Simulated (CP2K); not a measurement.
**Al2Si2H6 (SMILES [SiH3][Al]1[AlH][SiH2]1): AM1**

What is the energy difference between two shapes of Al2Si2H6 at AM1? 

Program for the calculation: CP2K 2026.2.

2 further runs of the same task are left out: 2 set aside as unsound or not needed.

### Step 1. The system as given

Al2Si2H6 has 10 atoms, charge 0, and is taken as a singlet. SMILES: `[SiH3][Al]1[AlH][SiH2]1`. The shape is that of a PBE0-D4/def2-TZVP optimisation.

Bond lengths: Si1–Al2 2.460 Å, Al2–Al3 2.479 Å, Al2–Si4 2.439 Å, Al3–Si4 2.343 Å, Si1–H5 1.491 Å, Si1–H6 1.491 Å, Si1–H7 1.490 Å, Al3–H8 1.585 Å, Si4–H9 1.581 Å, Si4–H10 1.500 Å. Some angles: Si1–Al2–Al3 164.4°, Si1–Al2–Si4 136.1°, Al3–Al2–Si4 56.9°, Al2–Al3–Si4 60.7°, Al2–Si4–Al3 62.4°, Al2–Si1–H5 110.3°, Al2–Si1–H6 111.0°, Al2–Si1–H7 111.8°, Al2–Al3–H8 149.8°, Si4–Al3–H8 135.8°.

### Step 2. Energy and gradient at AM1

The input, molecule.xyz:

```xyz
10

Si    -1.426500     1.264600    -1.412100
Al    -0.140100    -0.429800    -0.177000
Al     0.542000    -2.376000     1.198900
Si     1.875500    -0.449300     1.195500
H     -1.958600     0.687200    -2.679200
H     -2.589700     1.742300    -0.611500
H     -0.589800     2.446700    -1.761500
H      0.798300    -3.933700     1.336500
H      0.619900     0.509800     1.257200
H      2.952200     0.487100     1.656400
```

The input, calc.inp:

```
&GLOBAL
 PROJECT calc
 RUN_TYPE ENERGY_FORCE
 PRINT_LEVEL MEDIUM
&END GLOBAL

&FORCE_EVAL
 METHOD QS
 &DFT
  ! Quickstep
  &QS
   METHOD AM1
   EPS_DEFAULT 1.0E-10
   &SE
    &COULOMB
     CUTOFF [angstrom] 50
     RC_RANGE [angstrom] 0
    &END COULOMB
    &EXCHANGE
     CUTOFF [angstrom] 50
     RC_RANGE [angstrom] 0
    &END EXCHANGE
   &END SE
  &END QS
  ! cluster boundary conditions
  &POISSON
   PERIODIC NONE
   POISSON_SOLVER ANALYTIC
  &END POISSON
  ! self-consistent field
  &SCF
   SCF_GUESS ATOMIC
   EPS_SCF 1.0E-06
   MAX_SCF 100
   ADDED_MOS 2
   &DIAGONALIZATION
    ALGORITHM STANDARD
   &END DIAGONALIZATION
   &MIXING
    METHOD DIRECT_P_MIXING
    ALPHA 0.4
   &END MIXING
  &END SCF
  &PRINT
   &MOMENTS
    PERIODIC F
    REFERENCE COM
    MAX_MOMENT 1
   &END MOMENTS
   &MO ON
    ENERGIES T
    OCCUPATION_NUMBERS T
    NDIGITS 6
    &EACH
     QS_SCF 0
    &END EACH
    ADD_LAST NUMERIC
   &END MO
   &HIRSHFELD OFF
   &END HIRSHFELD
  &END PRINT
 &END DFT
 ! atoms, cell and kinds
 &SUBSYS
  &CELL
   ABC 15.5 16.4 14.3
   PERIODIC NONE
  &END CELL
  &TOPOLOGY
   COORD_FILE_NAME molecule.xyz
   COORD_FILE_FORMAT XYZ
   &CENTER_COORDINATES
   &END CENTER_COORDINATES
  &END TOPOLOGY
 &END SUBSYS
 &PRINT
  &FORCES ON
  &END FORCES
 &END PRINT
&END FORCE_EVAL
```

Started as:

```console
$ OMP_NUM_THREADS=1 cp2k.psmp -i calc.inp > calc.out 2>&1
```

Log:

```text
CP2K| version string:                                       CP2K version 2026.2
[...]
 GLOBAL| Method name                                                        CP2K
[...]
 GLOBAL| Run type                                                   ENERGY_FORCE
[...]
                             - Atoms:                                         10
[...]
                             - Spherical basis functions:                     22
[...]
 Number of electrons:                                                         20
[...]
     1 P_Mix/Diag. 0.40E+00    0.0     0.75847359        -9.2162561592 -9.22E+00
[...]
    23 DIIS/Diag.  0.83E-07    0.0     0.00000020       -12.6975535575 -1.51E-12
  *** SCF run converged in    23 steps ***
  Core-core repulsion energy [eV]:                            736.09274767362638
  Core Hamiltonian energy [eV]:                              -472.47308378278740
  Two-electron integral energy [eV]:                        -1218.27533556869912
  Electronic energy [eV]:                                   -1081.61075156713696
  Total energy [eV]:                                         -345.51800389351052
  Atomic reference energy [eV]:                               349.07430879841991
  Heat of formation [kcal/mol]:                                82.01034586214347
[...]
 SE_DIPOLE| Moment [Debye]          0.29283364      -0.89891443      -0.51939594
 SE_DIPOLE| Derivative [a.u.]       0.00000000       0.00000000       0.00000000
 ENERGY| Total FORCE_EVAL ( QS ) energy [hartree]            -12.697553557544172
 FORCES| Atomic forces [hartree/bohr]
 FORCES|   Atom     x               y               z               |f|
 FORCES|      1 -1.18812838E-03 -1.51670546E-03 -1.99856221E-03   2.77602151E-03
 FORCES|      2  4.05196699E-03 -9.76446775E-04  1.65136108E-02   1.70314775E-02
 FORCES|      3  6.03154837E-03 -2.03998351E-02 -1.24707901E-02   2.46587399E-02
 FORCES|      4  2.65528383E-03  2.43863549E-02  6.94032551E-03   2.54933904E-02
 FORCES|      5  4.34884849E-03  1.68142424E-03  8.13914825E-03   9.38005356E-03
 FORCES|      6  8.32896728E-03 -4.52867777E-03 -2.80518338E-03   9.88684338E-03
 FORCES|      7 -3.24086205E-03 -8.46685560E-03  3.50144908E-03   9.71858920E-03
 FORCES|      8 -9.95157325E-03  3.64186608E-02 -2.61489497E-03   3.78442907E-02
 FORCES|      9 -4.73481142E-03 -1.00787535E-02 -9.24544515E-03   1.44733537E-02
 FORCES|     10 -6.30123986E-03 -1.65191657E-02 -5.95965787E-03   1.86575984E-02
 FORCES| Sum    -2.56739074E-16 -2.63677968E-16  8.32667268E-17
 FORCES| Total atomic force                                       3.77325286E-16
[...]
```

It took 0.28 s on 1 thread of Arm Neoverse V1, shared host.

### Step 3. The distorted shape at the same level

The input, molecule.xyz:

```xyz
10

Si    -1.454991     1.265596    -1.439777
Al    -0.000711    -0.426868    -0.100991
Al     0.576185    -2.396149     1.316918
Si     1.779337    -0.461924     1.127531
H     -1.866920     0.703794    -2.661813
H     -2.408624     1.728329    -0.531196
H     -0.473449     2.467346    -1.734873
H      0.833665    -4.009117     1.415757
H      0.648083     0.494899     1.240317
H      3.097147     0.464469     1.654410
```

The input, calc.inp:

```
&GLOBAL
    PROJECT_NAME calc
    RUN_TYPE ENERGY_FORCE
    PRINT_LEVEL MEDIUM
&END

&FORCE_EVAL
    METHOD QS
    &DFT
        CHARGE 0
        MULTIPLICITY 1
        &QS
            METHOD AM1
            EPS_DEFAULT 1.0E-10
            &SE
                &COULOMB
                    CUTOFF [angstrom] 50
                    RC_RANGE [angstrom] 0
                &END
                &EXCHANGE
                    CUTOFF [angstrom] 50
                    RC_RANGE [angstrom] 0
                &END
            &END
        &END
        &POISSON
            PERIODIC NONE
            POISSON_SOLVER ANALYTIC
        &END
        &SCF
            SCF_GUESS ATOMIC
            EPS_SCF 1.0E-06
            MAX_SCF 100
            ADDED_MOS 2
            &DIAGONALIZATION
                ALGORITHM STANDARD
            &END
            &MIXING
                METHOD DIRECT_P_MIXING
                ALPHA 0.4
            &END
        &END
        &PRINT
            &MOMENTS
                PERIODIC F
                REFERENCE COM
                MAX_MOMENT 1
            &END
            &MO ON
                ENERGIES T
                OCCUPATION_NUMBERS T
                NDIGITS 6
                &EACH
                    QS_SCF 0
                &END
                ADD_LAST NUMERIC
            &END
            &HIRSHFELD OFF
            &END
        &END
    &END
    &SUBSYS
        &CELL
            ABC [angstrom] 15.5 16.5 14.3
            PERIODIC NONE
        &END
        &TOPOLOGY
            COORD_FILE_NAME molecule.xyz
            COORD_FILE_FORMAT XYZ
            &CENTER_COORDINATES
            &END
        &END
    &END
    &PRINT
        &FORCES ON
        &END
    &END
&END
```

Started as:

```console
$ OMP_NUM_THREADS=1 cp2k.psmp -i calc.inp > calc.out 2>&1
```

Log:

```text
CP2K| version string:                                       CP2K version 2026.2
[...]
 GLOBAL| Method name                                                        CP2K
[...]
 GLOBAL| Run type                                                   ENERGY_FORCE
[...]
                             - Atoms:                                         10
[...]
                             - Spherical basis functions:                     22
[...]
 Number of electrons:                                                         20
[...]
     1 P_Mix/Diag. 0.40E+00    0.0     0.75671106        -9.1625244445 -9.16E+00
[...]
    22 DIIS/Diag.  0.11E-06    0.0     0.00000052       -12.6535301626 -1.98E-12
  *** SCF run converged in    22 steps ***
  Core-core repulsion energy [eV]:                            741.24420954107723
  Core Hamiltonian energy [eV]:                              -471.46960934725286
  Two-electron integral energy [eV]:                        -1228.18933317800725
  Electronic energy [eV]:                                   -1085.56427593625654
  Total energy [eV]:                                         -344.32006639517914
  Atomic reference energy [eV]:                               349.07430879841991
  Heat of formation [kcal/mol]:                               109.63544303077093
[...]
 SE_DIPOLE| Moment [Debye]          0.05815104      -0.94848003      -1.11120558
 SE_DIPOLE| Derivative [a.u.]       0.00000000       0.00000000       0.00000000
 ENERGY| Total FORCE_EVAL ( QS ) energy [hartree]            -12.653530162606021
 FORCES| Atomic forces [hartree/bohr]
 FORCES|   Atom     x               y               z               |f|
 FORCES|      1  6.72515055E-02  3.48169481E-03  1.33772026E-02   6.86573866E-02
 FORCES|      2 -4.62223885E-02  4.53586651E-03 -2.58904607E-02   5.31732944E-02
 FORCES|      3 -2.10316914E-03 -4.22823580E-02 -1.53500706E-02   4.50316087E-02
 FORCES|      4  1.01048216E-01  3.67821107E-02  3.92469230E-02   1.14472646E-01
 FORCES|      5 -8.07162360E-03 -8.23112835E-03 -1.49259066E-02   1.88596201E-02
 FORCES|      6 -1.87824339E-02  5.68596091E-03  1.36716010E-02   2.39169949E-02
 FORCES|      7 -1.99439192E-02 -2.56284449E-02  5.82814843E-03   3.29930965E-02
 FORCES|      8 -1.07533857E-02  4.69417151E-02 -5.28280601E-04   4.81605544E-02
 FORCES|      9 -2.15731014E-02  1.37660675E-02  4.07846747E-03   2.59140351E-02
 FORCES|     10 -4.08497000E-02 -3.50514843E-02 -1.95076239E-02   5.72525277E-02
 FORCES| Sum    -2.63677968E-16  6.93889390E-17 -4.85722573E-17
 FORCES| Total atomic force                                       2.76947937E-16
[...]
```

Run time: 0.28 s. Hardware: 1 thread of Arm Neoverse V1, shared host.

### Step 4. Summary of results

Level: AM1.

| quantity | value |
| --- | --- |
| first shape: total energy | -12.69755 Eh |
| first shape: dipole moment | 1.08 D |
| first shape: HOMO energy | -8.30 eV |
| first shape: LUMO energy | -1.81 eV |
| first shape: HOMO–LUMO gap | 6.50 eV |
| first shape: heat of formation at this unrelaxed shape | 82.0 kcal/mol |
| first shape: largest force on an atom | 1.946 eV/Å |
| distorted shape: total energy | -12.65353 Eh |
| distorted shape: dipole moment | 1.46 D |
| distorted shape: HOMO energy | -8.15 eV |
| distorted shape: LUMO energy | -1.68 eV |
| distorted shape: HOMO–LUMO gap | 6.47 eV |
| distorted shape: heat of formation at this unrelaxed shape | 109.6 kcal/mol |
| distorted shape: largest force on an atom | 5.886 eV/Å |
| energy change with the atoms displaced | 1.198 eV |

In words: With the atoms displaced the energy rises by 1.20 eV (116 kJ/mol). The first shape isn't relaxed at this level, so the change isn't measured from a minimum. The largest force (first shape) is 1.95 eV/Å: the shape isn't a stationary point for this species at this level.
